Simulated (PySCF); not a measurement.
# C₄H₁₀N₂Si₂: a tour of settings, part 2 of 2

PySCF 2.14.0. Atoms count from 0. Earlier steps stand in the parts before.

### 4 Spin-spin couplings: OLYP/def2-SVPD

What the job is given:

```
{"job": {"kind": "j", "xc": "OLYP", "basis": "def2-SVPD", "scf": {"conv": 1e-06}}, "charge": 0, "multiplicity": 1}
Si     2.187781    -0.913669     0.723383
C      0.961514    -0.802865    -0.739079
C      0.151269     0.433021    -0.651463
C      0.435707     1.702989    -1.060277
N     -0.585034     2.547274    -0.725887
C     -1.459187     1.807336    -0.126275
N     -1.083894     0.491512    -0.036449
Si    -2.027104    -0.809572     0.648990
H      1.450154    -0.871933     1.987485
H      2.909905    -2.183591     0.616545
H      3.115148     0.213210     0.649337
H      0.310705    -1.677664    -0.758096
H      1.521786    -0.790100    -1.675074
H      1.300748     2.064048    -1.580358
H     -2.391325     2.157832     0.268282
H     -3.227232    -0.162005     1.166165
H     -2.341943    -1.756882    -0.422684
H     -1.237759    -1.442622     1.703800
```

Method: OLYP/def2-SVPD indirect spin-spin coupling, non-relativistic, gas phase.

What it wrote:

```text
final grid: 144392 points
cycle   1  E = -846.3859624882  dE =  8.700e-01  |g| = 5.117e-01  |ddm| = 7.381e+00
cycle   2  E = -846.1711017795  dE =  2.149e-01  |g| = 1.025e+00  |ddm| = 8.997e+00
cycle   3  E = -846.4476641034  dE = -2.766e-01  |g| = 2.474e-01  |ddm| = 7.713e+00
cycle   4  E = -846.4607310675  dE = -1.307e-02  |g| = 8.695e-02  |ddm| = 5.973e-01
cycle   5  E = -846.4623879196  dE = -1.657e-03  |g| = 3.296e-02  |ddm| = 2.202e-01
cycle   6  E = -846.4626201972  dE = -2.323e-04  |g| = 1.284e-02  |ddm| = 7.507e-02
cycle   7  E = -846.4626629714  dE = -4.277e-05  |g| = 3.198e-03  |ddm| = 2.644e-02
cycle   8  E = -846.4626655084  dE = -2.537e-06  |g| = 7.127e-04  |ddm| = 1.047e-02
cycle   9  E = -846.4626656405  dE = -1.321e-07  |g| = 1.901e-04  |ddm| = 2.250e-03
converged SCF energy = -846.4626656405

Indirect spin-spin couplings (Hz)
  i      j    bonds     total        FC       PSO       DSO        SD
  0 Si   1 C    1    -48.355   -48.073     0.985    -0.095    -1.172
  0 Si   2 C    2      7.498     7.150     0.136    -0.045     0.257
  0 Si   3 C    3     -5.088    -4.906     0.025    -0.005    -0.203
  0 Si   4 N    4     -0.652    -0.636     0.008    -0.013    -0.011
  0 Si   5 C    4     -2.459    -2.313    -0.060     0.030    -0.116
  0 Si   6 N    3      0.444     0.382     0.032     0.004     0.025
  0 Si   7 Si   4      0.482     0.485     0.017    -0.002    -0.018
  0 Si   8 H    1   -161.990  -162.366     0.710    -0.221    -0.113
  0 Si   9 H    1   -154.501  -154.855     0.642    -0.188    -0.100
  0 Si  10 H    1   -169.324  -169.728     0.743    -0.204    -0.135
  0 Si  11 H    2      6.038     6.021     0.079     0.073    -0.135
  0 Si  12 H    2      7.039     6.981     0.085     0.087    -0.114
  0 Si  13 H    4      1.498     1.527    -0.047     0.015     0.004
  0 Si  14 H    5      1.109     1.062    -0.135     0.171     0.010
  0 Si  17 H    5     -0.582    -0.533     0.053    -0.142     0.039
  1 C    2 C    1     91.795    92.507    -1.037     0.325         -
  1 C    3 C    2      9.125     9.365    -0.248     0.007         -
  1 C    4 N    3     -0.124    -0.158     0.022     0.032    -0.019
  1 C    5 C    3      5.428     5.563    -0.061    -0.075         -
  1 C    6 N    2     -5.669    -5.812     0.174    -0.019    -0.012
  1 C    7 Si   3     -1.624    -1.597    -0.003    -0.018    -0.007
  1 C    8 H    2      1.513     1.678    -0.046    -0.119         -
  1 C    9 H    2      3.105     3.284    -0.063    -0.116         -
  1 C   10 H    2      1.792     1.960    -0.044    -0.124         -
  1 C   11 H    1    145.873   143.650     1.163     1.060         -
  1 C   12 H    1    151.101   149.026     1.080     0.994         -
  1 C   13 H    3      1.347     1.346     0.011    -0.009         -
  1 C   14 H    4      0.472     0.597     0.248    -0.373         -
  1 C   15 H    4      0.831     1.026     0.122    -0.317         -
  1 C   16 H    4      1.162     1.084    -0.054     0.132         -
  1 C   17 H    4      0.749     0.640    -0.069     0.177         -
  2 C    3 C    1    145.092   151.087    -6.333     0.338         -
  2 C    4 N    2      2.568     2.102     0.319    -0.002     0.149
  2 C    5 C    2     11.519    11.642    -0.168     0.045         -
  2 C    6 N    1    -30.348   -32.507     2.412    -0.159    -0.093
  2 C    7 Si   2     -3.513    -3.512     0.000     0.006    -0.007
  2 C    8 H    3      1.415     1.353    -0.114     0.176         -
  2 C    9 H    3      6.616     6.855     0.033    -0.272         -
  2 C   10 H    3      1.087     1.043    -0.108     0.152         -
  2 C   11 H    2    -10.593   -10.624    -0.154     0.185         -
  2 C   12 H    2     -9.289    -9.296    -0.174     0.181         -
  2 C   13 H    2     15.242    16.330    -0.821    -0.267         -
  2 C   14 H    3      2.603     2.937     0.220    -0.555         -
  2 C   15 H    3      4.231     4.490     0.120    -0.379         -
  2 C   16 H    3     -0.021     0.028    -0.075     0.026         -
  2 C   17 H    3     -0.075    -0.021    -0.087     0.033         -
  3 C    4 N    1     -5.480    -8.534     3.310    -0.107    -0.148
  3 C    5 C    2     -6.693    -6.753     0.053     0.007         -
  3 C    6 N    2     -9.730    -9.596     0.065    -0.020    -0.180
  3 C    7 Si   3     -5.136    -4.804    -0.281     0.063    -0.114
  3 C    8 H    4     -0.181    -0.170     0.057    -0.069         -
  3 C    9 H    4      0.528     0.680     0.089    -0.242         -
  3 C   10 H    4      0.283     0.184    -0.114     0.213         -
  3 C   11 H    3      7.045     7.175     0.214    -0.344         -
  3 C   12 H    3      4.272     4.396    -0.268     0.144         -
  3 C   13 H    1    222.036   220.905    -0.001     1.132         -
  3 C   14 H    3     11.829    12.179     0.300    -0.649         -
  3 C   15 H    4     -0.236    -0.071     0.147    -0.312         -
  3 C   16 H    4      0.201     0.294     0.137    -0.229         -
  4 N    5 C    1    -18.037   -21.864     4.687    -0.105    -0.755
  4 N    6 N    2     -1.100    -0.550    -0.637    -0.001     0.089
  4 N    7 Si   3     -0.309    -0.405     0.070    -0.028     0.054
  4 N    9 H    5      0.188     0.121    -0.043     0.108     0.002
  4 N   11 H    4      0.315     0.205    -0.046     0.143     0.013
  4 N   12 H    4      0.297     0.214    -0.018     0.108    -0.008
  4 N   13 H    2    -10.018   -10.695     0.566     0.122    -0.011
  4 N   14 H    2    -12.662   -13.450     0.634     0.181    -0.027
  5 C    6 N    1    -19.475   -21.852     2.658    -0.148    -0.133
  5 C    7 Si   2     -3.090    -3.164     0.072     0.012    -0.010
  5 C    9 H    5      0.413     0.552     0.127    -0.267         -
  5 C   12 H    4      0.426     0.588     0.170    -0.331         -
  5 C   13 H    3     13.773    14.024     0.391    -0.642         -
  5 C   14 H    1    241.291   240.198    -0.158     1.250         -
  5 C   15 H    3      4.038     4.008    -0.187     0.217         -
  5 C   16 H    3      2.156     2.337     0.067    -0.249         -
  5 C   17 H    3      2.721     2.919     0.079    -0.277         -
  6 N    7 Si   1     17.583    18.563    -1.475     0.060     0.435
  6 N   11 H    3     -2.589    -2.598     0.112    -0.119     0.015
  6 N   12 H    3     -3.838    -3.888    -0.047     0.110    -0.012
  6 N   13 H    3     -2.250    -2.375    -0.072     0.205    -0.007
  6 N   14 H    2    -11.649   -12.073     0.380     0.061    -0.018
  6 N   15 H    2     -2.668    -2.742     0.075    -0.004     0.003
  6 N   16 H    2     -2.605    -2.648     0.035     0.011    -0.003
  6 N   17 H    2     -2.874    -2.921     0.044     0.007    -0.004
  7 Si   8 H    5     -1.004    -0.959     0.051    -0.120     0.025
  7 Si  11 H    4      0.313     0.339     0.161    -0.255     0.068
  7 Si  12 H    4      0.165     0.102    -0.142     0.185     0.020
  7 Si  13 H    4     -0.451    -0.439    -0.253     0.280    -0.039
  7 Si  14 H    3     -1.243    -1.246    -0.026     0.003     0.027
  7 Si  15 H    1   -174.018  -174.376     0.765    -0.260    -0.146
  7 Si  16 H    1   -176.046  -176.652     0.994    -0.264    -0.124
  7 Si  17 H    1   -179.779  -180.381     1.015    -0.277    -0.137
  8 H    9 H    2      0.094     1.599     0.511    -2.016         -
  8 H   10 H    2     -0.137     1.372     0.471    -1.980         -
  8 H   11 H    3      0.902     1.041     0.114    -0.253         -
  8 H   12 H    3      6.232     7.509     0.954    -2.230         -
  8 H   13 H    5     -0.257     0.077     0.404    -0.738         -
  8 H   15 H    6     -0.177     0.091     0.110    -0.378         -
  8 H   17 H    6      1.447     0.241    -0.956     2.162         -
  9 H   10 H    2      0.906     2.512     0.554    -2.160         -
  9 H   11 H    3      1.190     1.206     0.033    -0.048         -
  9 H   12 H    3      0.534     0.691     0.133    -0.289         -
  9 H   13 H    5     -0.723    -0.238     0.301    -0.786         -
  9 H   14 H    6     -0.636    -0.173     0.551    -1.013         -
  9 H   15 H    6     -0.553     0.011     0.338    -0.902         -
  9 H   16 H    6     -0.189    -0.023     0.162    -0.328         -
 10 H   11 H    3      5.716     6.946     0.941    -2.171         -
 10 H   12 H    3      2.059     2.148     0.066    -0.155         -
 10 H   13 H    5      0.800     0.334    -0.469     0.936         -
 10 H   14 H    6     -0.224     0.019     0.542    -0.785         -
 10 H   15 H    6     -0.498    -0.012     0.373    -0.859         -
 10 H   16 H    6     -0.408     0.092     0.409    -0.909         -
 10 H   17 H    6     -0.316     0.075     0.171    -0.562         -
 11 H   12 H    2    -14.772   -14.955     1.834    -1.651         -
 11 H   13 H    4     -0.926    -0.583     1.087    -1.430         -
 11 H   14 H    5     -0.254     0.114     0.878    -1.246         -
 11 H   15 H    5     -1.157    -0.142     0.267    -1.282         -
 11 H   16 H    5      0.727    -0.170    -1.215     2.112         -
 11 H   17 H    5      1.057     0.446    -0.769     1.380         -
 12 H   14 H    5     -0.196     0.223     1.047    -1.467         -
 12 H   15 H    5     -0.696    -0.052     0.723    -1.367         -
 12 H   16 H    5      0.156     0.121     0.341    -0.305         -
 12 H   17 H    5     -0.157     0.073     0.698    -0.928         -
 13 H   15 H    5      0.161     0.648     0.816    -1.303         -
 13 H   16 H    5     -0.548    -0.221     0.691    -1.018         -
 13 H   17 H    5     -0.507    -0.147     0.717    -1.077         -
 14 H   15 H    4      1.059     0.220    -0.918     1.757         -
 14 H   16 H    4     -0.820    -0.228     0.417    -1.008         -
 14 H   17 H    4     -0.816    -0.163     0.451    -1.104         -
 15 H   16 H    2      1.659     3.320     0.469    -2.130         -
 15 H   17 H    2      2.023     3.714     0.460    -2.151         -
 16 H   17 H    2      7.195     8.773     0.448    -2.026         -
```

It took 72 s on 1 thread of Arm Neoverse V2, shared host; peak memory 0.77 GiB.

The basis is not made for couplings: without tight functions at the nuclei these values are rough.

A choice of the couplings up to four bonds, sorted by the number of bonds, with means over like pairs; isotopes 13C, 1H, 15N, 29Si:

| pair | bonds | J (Hz) | Fermi contact (Hz) | dihedral (°) |
| --- | --- | --- | --- | --- |
| C5–H14 | 1 | 241.3 | 240.2 | – |
| C3–H13 | 1 | 222.0 | 220.9 | – |
| Si7–H15 | 1 | -176.6 | -177.1 | – |
| Si0–H8 | 1 | -161.9 | -162.3 | – |
| C1–H11 | 1 | 148.5 | 146.3 | – |
| C2–C3 | 1 | 145.1 | 151.1 | – |
| C1–C2 | 1 | 91.8 | 92.5 | – |
| Si0–C1 | 1 | -48.4 | -48.1 | – |
| C2–N6 | 1 | -30.3 | -32.5 | – |
| C2–H13 | 2 | 15.2 | 16.3 | – |
| H11–H12 | 2 | -14.8 | -15.0 | – |
| N4–H14 | 2 | -12.7 | -13.4 | – |
| N6–H14 | 2 | -11.6 | -12.1 | – |
| C2–C5 | 2 | 11.5 | 11.6 | – |
| N4–H13 | 2 | -10.0 | -10.7 | – |
| C2–H11 | 2 | -9.9 | -10.0 | – |
| C3–N6 | 2 | -9.7 | -9.6 | – |
| C1–C3 | 2 | 9.1 | 9.4 | – |
| C5–H13 | 3 | 13.8 | 14.0 | 180 |
| C3–H14 | 3 | 11.8 | 12.2 | -180 |
| C3–H11 | 3 | 5.7 | 5.8 | – |
| C1–C5 | 3 | 5.4 | 5.6 | 178 |
| C3–Si7 | 3 | -5.1 | -4.8 | 178 |
| Si0–C3 | 3 | -5.1 | -4.9 | 84 |
| N6–H11 | 3 | -3.2 | -3.2 | – |
| C2–H8 | 3 | 3.0 | 3.1 | – |
| C5–H15 | 3 | 3.0 | 3.1 | – |
| Si0–C5 | 4 | -2.5 | -2.3 | – |
| Si0–H13 | 4 | 1.5 | 1.5 | – |

The spin-dipole term was solved for some atoms only; pairs without it lack that part.

Quadrupole couplings from the field gradients of the same density:

| atom | isotope | eQq/h (MHz) | η |
| --- | --- | --- | --- |
| N4 | 14N | -3.864 | 0.04 |
| N6 | 14N | -2.025 | 0.60 |

Shifts (PBE0/pcSseg-1, unscaled) and these couplings together give the proton spectrum at 500 MHz below.

1H NMR δ 7.15 (s, 1H), 7.11 (s, 1H), 5.05 (s, 3H), 3.95 (t, J = 2.8 Hz, 3H), 2.43 (q, J = 2.8 Hz, 2H). The letters are first-order; like nuclei with unlike couplings give more lines.

### 5 J couplings: OLYP/6-31++G**

Settings changed since step 4:

```diff
@@ -1,2 +1,2 @@
-{"job": {"kind": "j", "xc": "OLYP", "basis": "def2-SVPD", "scf": {"conv": 1e-06}}, "charge": 0, "multiplicity": 1}
+{"job": {"kind": "j", "xc": "OLYP", "basis": "6-31++G**", "scf": {"max_cycle": 3, "guess": "1e"}}, "charge": 0, "multiplicity": 1}
 Si     2.187781    -0.913669     0.723383
```

With the program's defaults for keys left out, this is: OLYP/6-31++G** indirect spin-spin coupling, non-relativistic, gas phase.

What it wrote:

```text
final grid: 144392 points
cycle   1  E = -702.0758339626  dE =  4.641e+01  |g| = 1.010e+01  |ddm| = 1.104e+04
cycle   2  E = -567.1139838237  dE =  1.350e+02  |g| = 1.646e+01  |ddm| = 1.102e+04
cycle   3  E = -797.4583907315  dE = -2.303e+02  |g| = 9.833e+00  |ddm| = 2.460e+02
SCF not converged, last energy = -797.4583907315
```

Wall time 13 s (1 thread of Arm Neoverse V2, shared host); peak memory 0.66 GiB.

Why it failed: The cap of 3 cycles ended the SCF at a gradient of 9.8e+00. The remedy is to raise the cap. Numbers printed on the way are no properties of the molecule.

### 6 J couplings: KT3/cc-pVDZ-PP

Settings changed since step 5:

```diff
@@ -1,2 +1,2 @@
-{"job": {"kind": "j", "xc": "OLYP", "basis": "6-31++G**", "scf": {"max_cycle": 3, "guess": "1e"}}, "charge": 0, "multiplicity": 1}
+{"job": {"kind": "j", "xc": "KT3", "basis": "cc-pVDZ-PP", "scf": {"guess": "random", "max_cycle": 91}}, "charge": 0, "multiplicity": 1}
 Si     2.187781    -0.913669     0.723383
```

Method: KT3/cc-pVDZ-PP.

What it wrote:

```text
KeyError: 'Element si (Z=14) not found in basis cc-pVDZ-PP version 0'
```

Run time: 0.01 s. Hardware: 1 thread of Arm Neoverse V2, shared host.

Diagnosis: The basis cc-pVDZ-PP has no functions for an element of the molecule, so the input was refused before any integral. The remedy is to choose a basis that covers all elements.

### 7 What came out

What follows sums up all 2 parts.

| quantity | value |
| --- | --- |
| 13C shifts against TMS (PBE0/pcSseg-1) | 143.3, 136.1, 135.3, 8.9 ppm |
| 1H shifts against TMS (PBE0/pcSseg-1, means over atoms taken as alike) | 7.15, 7.11, 5.05, 3.95, 2.43 ppm |
| 29Si shifts against TMS (PBE0/pcSseg-1) | -58.8, -68.0 ppm |
| 15N shifts against NH3 (PBE0/pcSseg-1) | 315.1, 173.9 ppm |
| lowest singlet (PBE0/def2-SVPD) | 5.21 eV (238 nm), f = 0.002 |
| brightest single state of those computed | state 3, 5.84 eV, f = 0.127 |
| lowest triplet | 4.19 eV |
| largest coupling of the table (OLYP/def2-SVPD) | 1J(C,H) C5–H14, 241.3 Hz |
| property runs in this session | 5, of which 2 failed and 0 gave unsound results |

Single values in the summary come from the first run of each kind that ended normally (PBE0/pcSseg-1; PBE0/def2-SVPD; OLYP/def2-SVPD), which need not be the best level. At PBE0/pcSseg-1: The largest span, 505 ppm, is at N4, where the paramagnetic term is -383 ppm. NICS(1)zz of -28 ppm above the planar ring from C2 marks a diatropic (aromatic) ring current. The lowest singlet, at 5.21 eV, is HOMO→LUMO 0.99 and is weak; of the 6 states computed, the strongest absorption comes from state 3 at 5.84 eV. The lowest triplet lies 1.01 eV below the lowest singlet (triplets in Tamm-Dancoff, singlets in full TDDFT). In the run at OLYP/def2-SVPD, the largest coupling of the table is C5–H14, 241.3 Hz, of which the Fermi-contact term gives 240.2 Hz. Couplings across rotatable bonds belong to this one conformer; where others are populated, the observed values are averages. Couplings from bases without tight functions are rough.
